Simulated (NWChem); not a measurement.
System meant: cyclopentadiene (C$_{5}$H$_{6}$); SMILES C1=CCC=C1

NWChem input:

```
start job
memory heap 200 mb stack 900 mb global 1100 mb
geometry units angstroms noautosym nocenter noautoz
  C      0.734102     0.000000    -0.999917
  C      1.183881     0.000000     0.286904
  C      0.000000     0.000000     1.213725
  C     -1.183881     0.000000     0.286904
  C     -0.734102     0.000000    -0.999917
  H      1.358996     0.000000    -1.904540
  H      2.230716     0.000000     0.619243
  H      0.000000     0.885121     1.891891
  H      0.000000    -0.885121     1.891891
  H     -2.230716     0.000000     0.619243
  H     -1.358996     0.000000    -1.904540
end
basis spherical
  * library def2-svp
end
dft
  xc xtpss03 ctpss03
  iterations 150
end
property
  shielding 6 1 2 3 6 7 8
end
task dft property
```

End of the output:

```
 Vector   21  Occ=0.000000D+00  E= 5.933917D-02
              MO Center=  1.2D-08, -1.3D-09,  5.4D-01, r^2= 8.5D+00
   Bfn.  Coefficient  Atom+Function         Bfn.  Coefficient  Atom+Function
  ----- ------------  ---------------      ----- ------------  ---------------
    31      1.833124   3 C  s                82     -0.911722   8 H  s
    87     -0.911722   9 H  s                77     -0.807903   7 H  s
    92     -0.807903  10 H  s                72     -0.678699   6 H  s
    97     -0.678699  11 H  s                 3      0.529576   1 C  s
    59      0.529576   5 C  s                21      0.469376   2 C  px

 center of mass
 --------------
 x =  -0.00000000 y =   0.00000000 z =  -0.03790873

 moments of inertia (a.u.)
 ------------------
         216.050841794384           0.000000000000           0.000000000000
           0.000000000000         425.833327055220           0.000000000000
           0.000000000000           0.000000000000         221.060900488755

     Multipole analysis of the density
     ---------------------------------

     L   x y z        total         alpha         beta         nuclear
     -   - - -        -----         -----         ----         -------
     0   0 0 0     -0.000000    -18.000000    -18.000000     36.000000

     1   1 0 0     -0.000000     -0.000000     -0.000000     -0.000000
     1   0 1 0      0.000000      0.000000      0.000000      0.000000
     1   0 0 1      0.211993      0.163272      0.163272     -0.114551

     2   2 0 0    -21.454040    -76.669736    -76.669736    131.885432
     2   1 1 0      0.000000      0.000000      0.000000      0.000000
     2   1 0 1     -0.000000     -0.000000     -0.000000      0.000000
     2   0 2 0    -24.192066    -14.893745    -14.893745      5.595423
     2   0 1 1      0.000000      0.000000      0.000000      0.000000
     2   0 0 2    -20.222981    -76.184246    -76.184246    132.145511

          -----------------------------------------
          Chemical Shielding Tensors (GIAO, in ppm)
          -----------------------------------------

 ------------------------------------------------------------------------
  xtpss03: d2 not coded                    0
 ------------------------------------------------------------------------
 ------------------------------------------------------------------------
  current input line :
    26: task dft property
 ------------------------------------------------------------------------
 ------------------------------------------------------------------------
 This error has not yet been assigned to a category
 ------------------------------------------------------------------------
 For more information see the NWChem manual at https://nwchemgit.github.io

0: xtpss03: d2 not coded:Received an Error in Communication
```

Question: Find the fault in this run and fix the input.

Answer: The run crashed. Cause: this functional's second derivatives, which shieldings need, aren't coded here; the fix takes a hybrid GGA instead. This input runs:
```
start job
memory heap 200 mb stack 900 mb global 1100 mb
geometry units angstroms noautosym nocenter noautoz
  C      0.734102     0.000000    -0.999917
  C      1.183881     0.000000     0.286904
  C      0.000000     0.000000     1.213725
  C     -1.183881     0.000000     0.286904
  C     -0.734102     0.000000    -0.999917
  H      1.358996     0.000000    -1.904540
  H      2.230716     0.000000     0.619243
  H      0.000000     0.885121     1.891891
  H      0.000000    -0.885121     1.891891
  H     -2.230716     0.000000     0.619243
  H     -1.358996     0.000000    -1.904540
end
basis spherical
  * library def2-svp
end
dft
  xc pbe0
  iterations 150
end
property
  shielding 6 1 2 3 6 7 8
end
task dft property
```
It converges to -193.72706 Ha (PBE0/def2-SVP, GIAO).
